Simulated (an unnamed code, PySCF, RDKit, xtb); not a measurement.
# Isomers of GaSiN2H7O, a sample narrowed down, part 3 of 3

Which of a sample of isomers of GaSiN2H7O is the most stable in the gas at 298.15 K, and what are its properties? The sample is small against all isomers, and the most stable one of this formula need not be in it.

xtb, the unnamed code and PySCF; isolated molecules.

### 15 Electronic excitations (TD-PBE0/def2-SVPD)

An in-house driver calls PySCF's response routines at TD-PBE0/def2-SVPD; it has no typed input.

The program printed:

```text
coarse grid: 46552 points
cycle   1  E = -2402.1739135287  dE = -1.460e-01  |g| = 1.014e+00  |ddm| = 4.658e+00
cycle   2  E = -2401.5085096703  dE =  6.654e-01  |g| = 2.020e+00  |ddm| = 4.158e+00
cycle   3  E = -2402.3455821750  dE = -8.371e-01  |g| = 3.059e-01  |ddm| = 2.796e+00
cycle   4  E = -2402.3630532815  dE = -1.747e-02  |g| = 1.008e-01  |ddm| = 4.594e-01
cycle   5  E = -2402.3649697939  dE = -1.917e-03  |g| = 1.888e-02  |ddm| = 1.697e-01
cycle   6  E = -2402.3650546064  dE = -8.481e-05  |g| = 5.483e-03  |ddm| = 3.175e-02
cycle   7  E = -2402.3650590972  dE = -4.491e-06  |g| = 1.451e-03  |ddm| = 1.022e-02
final grid: 96016 points
cycle   8  E = -2402.3650729328  dE =  1.097e-07  |g| = 1.826e-03  |ddm| = 5.886e-03
cycle   9  E = -2402.3650724716  dE =  4.612e-07  |g| = 2.491e-03  |ddm| = 5.456e-03
cycle  10  E = -2402.3650734236  dE = -9.519e-07  |g| = 2.851e-04  |ddm| = 3.071e-03
cycle  11  E = -2402.3650734397  dE = -1.611e-08  |g| = 3.937e-05  |ddm| = 3.617e-04
cycle  12  E = -2402.3650734400  dE = -3.188e-10  |g| = 7.174e-06  |ddm| = 6.022e-05
converged SCF energy = -2402.3650734400

Static polarisability (au): isotropic 74.457, principal 63.613 73.723 86.037

Singlet excitations
state   eV       nm        f      main configurations
  1   5.2178    237.6   0.01691   H->L 0.94
  2   5.3694    230.9   0.00100   H-1->L 0.67, H-2->L 0.33
  3   5.6053    221.2   0.00231   H-2->L 0.62, H-1->L 0.30
  4   6.3745    194.5   0.04558   H-3->L 0.93
  5   6.5555    189.1   0.01994   H->L+1 0.86
  6   6.7652    183.3   0.06118   H-1->L+1 0.54, H->L+2 0.29
  7   6.9008    179.7   0.03292   H->L+2 0.51, H-1->L+1 0.23, H-1->L+2 0.13
  8   6.9196    179.2   0.00941   H-4->L 0.87

Triplet excitations (Tamm-Dancoff, eV): 5.0260 5.1874 5.4104
```

The roots found:

```
excited state  energy (eV)  strength
            1        5.218    0.0169
            2        5.369    0.0010
            3        5.605    0.0023
            4        6.375    0.0456
            5        6.556    0.0199
            6        6.765    0.0612
            7        6.901    0.0329
            8        6.920    0.0094
```

### 16 NMR shieldings (GIAO PBE0/pcSseg-1)

An in-house driver calls PySCF's response routines at GIAO PBE0/pcSseg-1; it has no typed input.

The program printed:

```text
coarse grid: 46552 points
cycle   1  E = -2402.3563100468  dE = -1.531e-01  |g| = 1.340e+00  |ddm| = 3.235e+00
cycle   2  E = -2401.5970186086  dE =  7.593e-01  |g| = 2.325e+00  |ddm| = 2.157e+00
cycle   3  E = -2402.5486890076  dE = -9.517e-01  |g| = 4.765e-01  |ddm| = 1.755e+00
cycle   4  E = -2402.5894526653  dE = -4.076e-02  |g| = 1.159e-01  |ddm| = 3.522e-01
cycle   5  E = -2402.5914314058  dE = -1.979e-03  |g| = 2.575e-02  |ddm| = 1.028e-01
cycle   6  E = -2402.5915749053  dE = -1.435e-04  |g| = 7.833e-03  |ddm| = 2.767e-02
cycle   7  E = -2402.5915843420  dE = -9.437e-06  |g| = 2.411e-03  |ddm| = 5.961e-03
final grid: 96016 points
cycle   8  E = -2402.5915918241  dE =  5.468e-07  |g| = 3.188e-03  |ddm| = 3.500e-03
cycle   9  E = -2402.5915903776  dE =  1.447e-06  |g| = 4.443e-03  |ddm| = 4.451e-03
cycle  10  E = -2402.5915932664  dE = -2.889e-06  |g| = 4.310e-04  |ddm| = 2.643e-03
cycle  11  E = -2402.5915932999  dE = -3.348e-08  |g| = 5.367e-05  |ddm| = 2.893e-04
cycle  12  E = -2402.5915933004  dE = -4.820e-10  |g| = 6.867e-06  |ddm| = 4.570e-05
converged SCF energy = -2402.5915933004

GIAO shielding tensors (ppm)
atom      isotropic    diamagn.    paramagn.     s11        s22        s33       span
  0 Ga    1342.427    2639.067   -1296.640   1198.385   1301.482   1527.415    329.030
  1 N      234.907     317.898     -82.991    200.660    242.297    261.763     61.103
  2 N      228.536     320.915     -92.379    204.529    214.702    266.378     61.850
  3 O      161.885     404.381    -242.496     42.902    161.023    281.731    238.828
  4 Si     391.050     879.807    -488.757    353.563    392.807    426.778     73.215
  5 H       30.710      29.629       1.081     23.546     26.578     42.005     18.459
  6 H       30.778      31.050      -0.272     23.416     28.364     40.554     17.138
  7 H       26.350      29.196      -2.846     23.150     23.804     32.097      8.947
  8 H       30.574      32.604      -2.030     24.181     26.877     40.664     16.483
  9 H       30.429      31.562      -1.132     24.372     25.628     41.288     16.916
 10 H       25.707      28.187      -2.480     19.620     21.756     35.746     16.126
 11 H       25.795      27.820      -2.026     20.045     20.361     36.979     16.934
```

Isotropic shieldings, averaged over atoms that the bond graph makes equivalent (absolute, not shifts):

```
          atoms  shielding (ppm)
            Ga1           1342.4
         N2, N3            231.7
             O4            161.9
            Si5            391.0
H6, H7, H9, H10            30.62
             H8            26.35
       H11, H12            25.75
```

### 17 The cation at the same geometry (PBE0/def2-SVPD)

File input.yaml:

```yaml
crystal:
  periodic: [false, false, false]
  atoms:
    - {symbol: Ga, position_ang: [-0.676778, 0.177872, -2.350477]}
    - {symbol: N, position_ang: [-2.113757, -0.872583, 0.636149]}
    - {symbol: "N", position_ang: [0.053751, 0.092834, 1.998909]}
    - {symbol: O, position_ang: [0.106577, -0.354043, -0.840004]}
    - {symbol: Si, position_ang: [-0.382607, -0.884928, 0.653767]}
    - {symbol: H, position_ang: [-2.599162, -0.992388, 1.518538]}
    - {symbol: H, position_ang: [-2.611331, -1.347987, -0.109109]}
    - {symbol: H, position_ang: [0.304541, -2.192383, 0.874666]}
    - {symbol: H, position_ang: [-0.292930, 1.043572, 2.065716]}
    - {symbol: H, position_ang: [0.988984, 0.019820, 2.381888]}
    - {symbol: H, position_ang: [-2.068416, -0.453220, -2.698645]}
    - {symbol: H, position_ang: [0.158286, 1.181953, -3.206121]}
basis:
  gaussian: {orbitals: def2-SVPD}
total_charge: 1
magnetization: {spin_polarized: true, initial_magnetization: 1}
hamiltonian: {xc: pbe0}
```

Command:

```console
$ dft run input.yaml --threads 2 --pin off --max-ram 6090MiB --events-out events.jsonl --progress --plain --runs-dir runs
```

The program printed, cut to the lines that bear on the results:

```text
Warning: RAYON_NUM_THREADS=2 ignored (pool sized by the plan → 2); use --threads N
Functional definition: PBE0
  name "PBE0"
[...]
1678 factors; their error is unknown
[...]
mean field -65362.34604808 eV, -2402.0219130776 hartree, gradient 2.9e-5 eV, S^2 0.760276; 7 other end points of the search recorded, 0 dependent functions left out
reference -65362.34608879 eV, -2402.0219145736 hartree; 37, 36 occupied and 144, 145 virtual orbitals, 1678 factors
Total energy: -65362.34608879 eV, -2402.0219145736 hartree
```

Run time: 29 s. Hardware: 2 threads of Arm Neoverse V2, shared host; peak memory 0.79 GiB.

Difference from the parent: 9.34 eV.

### 18 The anion at the same geometry (PBE0/def2-SVPD)

Edit input.yaml of step 17 so:

```diff
@@ -1 +1,3 @@
+basis:
+  gaussian: {orbitals: def2-SVPD}
 crystal:
@@ -5,3 +7,3 @@
     - {symbol: N, position_ang: [-2.113757, -0.872583, 0.636149]}
-    - {symbol: "N", position_ang: [0.053751, 0.092834, 1.998909]}
+    - {symbol: N, position_ang: [0.053751, 0.092834, 1.998909]}
     - {symbol: O, position_ang: [0.106577, -0.354043, -0.840004]}
@@ -15,6 +17,5 @@
     - {symbol: H, position_ang: [0.158286, 1.181953, -3.206121]}
-basis:
-  gaussian: {orbitals: def2-SVPD}
-total_charge: 1
+total_charge: -1
 magnetization: {spin_polarized: true, initial_magnetization: 1}
-hamiltonian: {xc: pbe0}
+hamiltonian: {xc: {name: PBE0}}
+scf: {lower_state_search: "off"}
```

Command:

```console
$ dft run input.yaml --threads 2 --pin off --max-ram 6090MiB --events-out events.jsonl --progress --plain --runs-dir runs
```

The program printed, cut to the lines that bear on the results:

```text
Warning: RAYON_NUM_THREADS=2 ignored (pool sized by the plan → 2); use --threads N
Functional definition: PBE0
  name "PBE0"
[...]
1678 factors; their error is unknown
[...]
mean field -65371.32404227 eV, -2402.3518482784 hartree, gradient 6.3e-6 eV, S^2 0.754485; 0 other end points of the search recorded, 0 dependent functions left out
reference -65371.32408423 eV, -2402.3518498207 hartree; 38, 37 occupied and 143, 144 virtual orbitals, 1678 factors
Total energy: -65371.32408423 eV, -2402.3518498207 hartree
Checks for a lower state left out: stability, starts, cluster_reference, orbital_swaps, neighbouring_geometries, increment
```

Run time: 9.6 s. Hardware: 2 threads of Arm Neoverse V2, shared host; peak memory 0.66 GiB.

Parent less the species with the added electron: -0.36 eV. In this basis the extra electron isn't bound at this geometry, so the number hangs on the basis; a diffuse state bound by the dipole can't be described by it.

### 19 The triplet at the same geometry (PBE0/def2-SVPD)

File input.yaml:

```yaml
crystal:
  periodic: [false, false, false]
  atoms:
    - symbol: Ga
      position_ang: [-0.676778, 0.177872, -2.350477]
    - symbol: "N"
      position_ang: [-2.113757, -0.872583, 0.636149]
    - symbol: "N"
      position_ang: [0.053751, 0.092834, 1.998909]
    - symbol: O
      position_ang: [0.106577, -0.354043, -0.840004]
    - symbol: Si
      position_ang: [-0.382607, -0.884928, 0.653767]
    - symbol: H
      position_ang: [-2.599162, -0.992388, 1.518538]
    - symbol: H
      position_ang: [-2.611331, -1.347987, -0.109109]
    - symbol: H
      position_ang: [0.304541, -2.192383, 0.874666]
    - symbol: H
      position_ang: [-0.292930, 1.043572, 2.065716]
    - symbol: H
      position_ang: [0.988984, 0.019820, 2.381888]
    - symbol: H
      position_ang: [-2.068416, -0.453220, -2.698645]
    - symbol: H
      position_ang: [0.158286, 1.181953, -3.206121]
basis:
  gaussian: {orbitals: def2-SVPD}
magnetization: {spin_polarized: true, initial_magnetization: 2}
hamiltonian: {xc: pbe0}
```

Command:

```console
$ dft run input.yaml --threads 2 --pin off --max-ram 6090MiB --events-out events.jsonl --progress --plain --runs-dir runs
```

The program printed, cut to the lines that bear on the results:

```text
Warning: RAYON_NUM_THREADS=2 ignored (pool sized by the plan → 2); use --threads N
Functional definition: PBE0
  name "PBE0"
[...]
1678 factors; their error is unknown
[...]
mean field -65366.62889065 eV, -2402.1793046389 hartree, gradient 7.9e-6 eV, S^2 2.007934; 8 other end points of the search recorded, 0 dependent functions left out
reference -65366.62893091 eV, -2402.1793061184 hartree; 38, 36 occupied and 143, 145 virtual orbitals, 1678 factors
Total energy: -65366.62893091 eV, -2402.1793061184 hartree
```

It took 37 s on 2 threads of Arm Neoverse V2, shared host; peak memory 0.8 GiB.

It lies 5.05 eV above the singlet.

### 20 Summary of results

What follows sums up all 3 parts.

| quantity | value |
| --- | --- |
| lowest structure found | N[SiH](N)[O][GaH2], singlet |
| next finalist | N[SiH2][O][GaH][NH2], singlet, 3.8 kcal/mol higher in G |
| share at equilibrium, among the finalists | 99.8 % |
| funnel | 71 starts, 59 minima at GFN2-xTB from these starts (63 with those found later), 14 screening runs, 1 rescued, 5 relaxed, 5 ranked |
| dipole moment (PBE0/def2-SVPD) | 1.05 D |
| HOMO energy (PBE0/def2-SVPD) | -7.37 eV |
| LUMO energy (PBE0/def2-SVPD) | -1.23 eV |
| HOMO–LUMO gap (PBE0/def2-SVPD) | 6.13 eV |
| lowest excitation (TD-PBE0/def2-SVPD) | 5.22 eV (f = 0.017) |
| strongest of the states computed, same level | 6.77 eV (f = 0.061) |
| lowest triplet excitation, same level, Tamm-Dancoff | 5.03 eV |
| vertical ionisation energy | 9.34 eV |
| vertical electron affinity | -0.36 eV (unbound: the value depends on the basis) |
| vertical triplet less singlet | +5.05 eV |

What this shows: The search ends on `N[SiH](N)[O][GaH2]`. The margin of 3.8 kcal/mol over the next finalist is beyond the usual error of the last level; it says nothing of structures that weren't ranked. With 11 minima in the window unscreened, the next finalist need not be the second lowest, and margin and share hold for the finalists alone. GFN2-xTB, r2SCAN-D4/def2-SVP, PBE0-D4/def2-SVP, HF/def2-SVP and MP2/def2-SVP already put its bonding pattern lowest among the structures in one piece; HF/STO-3G favours the singlet [NH2][GaH]1[NH][SiH2][OH]1 ‡ (c147a, not a finalist). 11 minima inside the window were never screened. The search is not exhaustive (a finite list of starts, one conformer a finalist), so a lower isomer can't be ruled out.

‡ marks the bonded skeleton alone, with all bonds drawn single: no Lewis structure was assigned that passes a check against the bond lengths.
